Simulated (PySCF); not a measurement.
# GaH3 (SMILES [H][Ga]([H])[H]) at 3 levels

Aim: a comparison of 3 runs (MP2/LANL2DZ, CCSDT(Q)/LANL2DZ, CCSD(T)/LANL2DZ) of GaH3. Input form: a Python script.

The results are computed with PySCF 2.14.0.

2 further runs of the same task are left out: 2 set aside as unsound or not needed.

## Step 1: The molecule

GaH3: 4 atoms, total charge 0, spin state singlet. As SMILES, `[H][Ga]([H])[H]`. The Ga1–H4 distance was set to 2.350 Å, away from the relaxed value. At this shape a bond of the SMILES string is far longer than usual.

Bond lengths: Ga1–H2 1.567 Å, Ga1–H3 1.567 Å. Angles: H2–Ga1–H3 120.0°.

## Step 2: A single-point energy at MP2/LANL2DZ (core potential) (run 1)

Input file input.xyz:

```xyz
4

Ga     0.403837     0.671092    -0.000065
H      1.970087     0.641892     0.012025
H     -0.353823     2.042042    -0.019965
H     -0.808110    -1.341930     0.003970
```

Input file input.py:

```python
from pyscf import gto, scf, mp

mol = gto.Mole()
mol.atom = 'input.xyz'
mol.basis = 'lanl2dz'
mol.charge = 0
mol.verbose = 3
mol.spin = 0
mol.ecp = {'Ga': 'lanl2dz'}
mol.max_memory = 1860
mol.build()

hf = scf.RHF(mol)
hf.conv_tol = 1e-10
hf.kernel()
if not hf.converged:
    hf = hf.newton().run(hf.mo_coeff, hf.mo_occ)

pt = mp.MP2(hf).run()
etot = pt.e_tot
print('E(%s) = %.9f' % ('MP2', etot))
```

Run with:

```
$ OMP_NUM_THREADS=1 python input.py
```

What it wrote:

```text
converged SCF energy = -3.60007169069039
E(RMP2) = -3.647888275082  E_corr = -0.047816584391611
E(SCS-RMP2) = -3.65619829182239  E_corr = -0.0561266011319943
E(MP2) = -3.647888275
```

Wall time 0.99 s (1 thread of Arm Neoverse N1, shared host); peak memory 0.12 GiB.

## Step 3: The energy at CCSDT(Q)/LANL2DZ (core potential) (run 2)

Input file job.py:

```python
from pyscf import gto, scf, cc

molecule = gto.M(
    atom='Ga 0.403837 0.671092 -0.000065; H 1.970087 0.641892 0.012025; H -0.353823 2.042042 -0.019965; H -0.808110 -1.341930 0.003970',
    basis='lanl2dz',
    ecp={'Ga': 'lanl2dz'},
    verbose=3,
    max_memory=1860,
    charge=0,
)

mf = scf.RHF(molecule)
mf.conv_tol = 1e-10
mf.kernel()
if not mf.converged:
    mf = mf.newton().run(mf.mo_coeff, mf.mo_occ)

mycc = cc.CCSDT(mf)
mycc.kernel()
e_bracket, e_q = mycc.ccsdt_q()
e_tot = mycc.e_tot + e_q
print('E = %.10f Eh' % e_tot)
```

Run with:

```
$ OMP_NUM_THREADS=1 python job.py
```

What it wrote:

```text
converged SCF energy = -3.60007169069039
_make_eris_incore_RCCSDT

WARN: A large `blksize` is being used, which may cause large memory consumption
      for storing contraction intermediates. If memory is sufficient, consider using
      `pyscf.cc.rccsdt_highm.RCCSDT` instead.

WARN: A large `blksize_oovv` is being used, which may cause large memory consumption
      for storing contraction intermediates. If memory is sufficient, consider using
      `pyscf.cc.rccsdt_highm.RCCSDT` instead.

WARN: A large `blksize_oooo` is being used, which may cause large memory consumption
      for storing contraction intermediates. If memory is sufficient, consider using
      `pyscf.cc.rccsdt_highm.RCCSDT` instead.

RCCSDT converged
E(RCCSDT) = -3.67570769227508   E_corr = -0.07563600158468761
E_corr(same-spin) = -0.00191477220536707
E_corr(oppo-spin) = -0.0737212293793205
_make_eris_incore_RCCSDT
E = -3.6757679019 Eh
```

It took 1.3 s on 1 thread of Arm Neoverse N1, shared host; peak memory 0.12 GiB.

## Step 4: A single-point energy at CCSD(T)/LANL2DZ (core potential) (run 3)

Input file job.py:

```python
from pyscf import gto, scf, cc

mol = gto.M(
    atom='''
Ga     0.763141     1.268180    -0.000123
H      3.722925     1.213000     0.022724
H     -0.668629     3.858900    -0.037728
H     -1.527107    -2.535880     0.007502
''',
    max_memory=1860,
    ecp={'Ga': 'lanl2dz'},
    spin=0,
    unit='bohr',
    basis='lanl2dz',
    verbose=3,
)

hf = scf.RHF(mol)
hf.conv_tol = 1e-10
hf.kernel()
if not hf.converged:
    hf = hf.newton().run(hf.mo_coeff, hf.mo_occ)

mycc = cc.CCSD(hf)
mycc.kernel()
e_t = mycc.ccsd_t()
etot = mycc.e_tot + e_t
print('Final energy', etot)
```

Run with:

```
$ OMP_NUM_THREADS=1 python job.py
```

What it wrote:

```text
converged SCF energy = -3.60007170262079
E(CCSD) = -3.673939922375254  E_corr = -0.07386821975445973
CCSD(T) correction = -0.00116981360550924
Final energy -3.675109735980763
```

It took 0.97 s on 1 thread of Arm Neoverse N1, shared host; peak memory 0.12 GiB.

## Step 5: All runs side by side

| run | level | energy (Eh) | dipole moment (D) of the reference | HOMO energy (eV) | LUMO energy (eV) | wall time |
| --- | --- | --- | --- | --- | --- | --- |
| 1 | MP2/LANL2DZ (core potential) | -3.647888 | 1.47 | -9.53 | 0.48 | 0.99 s |
| 2 | CCSDT(Q)/LANL2DZ (core potential) | -3.675768 | 1.47 | -9.53 | 0.48 | 1.3 s |
| 3 | CCSD(T)/LANL2DZ (core potential) | -3.675110 | 1.47 | -9.53 | 0.48 | 0.97 s |

## Step 6: What came out

| quantity | value |
| --- | --- |
| run 3: total energy | -3.67511 Eh |
| run 3: dipole moment (Hartree–Fock density) | 1.47 D |
| run 3: HOMO energy (Hartree–Fock orbitals) | -9.53 eV |
| run 3: LUMO energy (Hartree–Fock orbitals) | 0.48 eV |
| run 3: HOMO–LUMO gap (Hartree–Fock orbitals) | 10.01 eV |
| run 3: correlation energy | -75.0 mEh |
| run 3: (T) correction | -1.17 mEh |
| run 3: T1 diagnostic | 0.017 |

All runs together took 3.2 s, the longest 1.3 s.
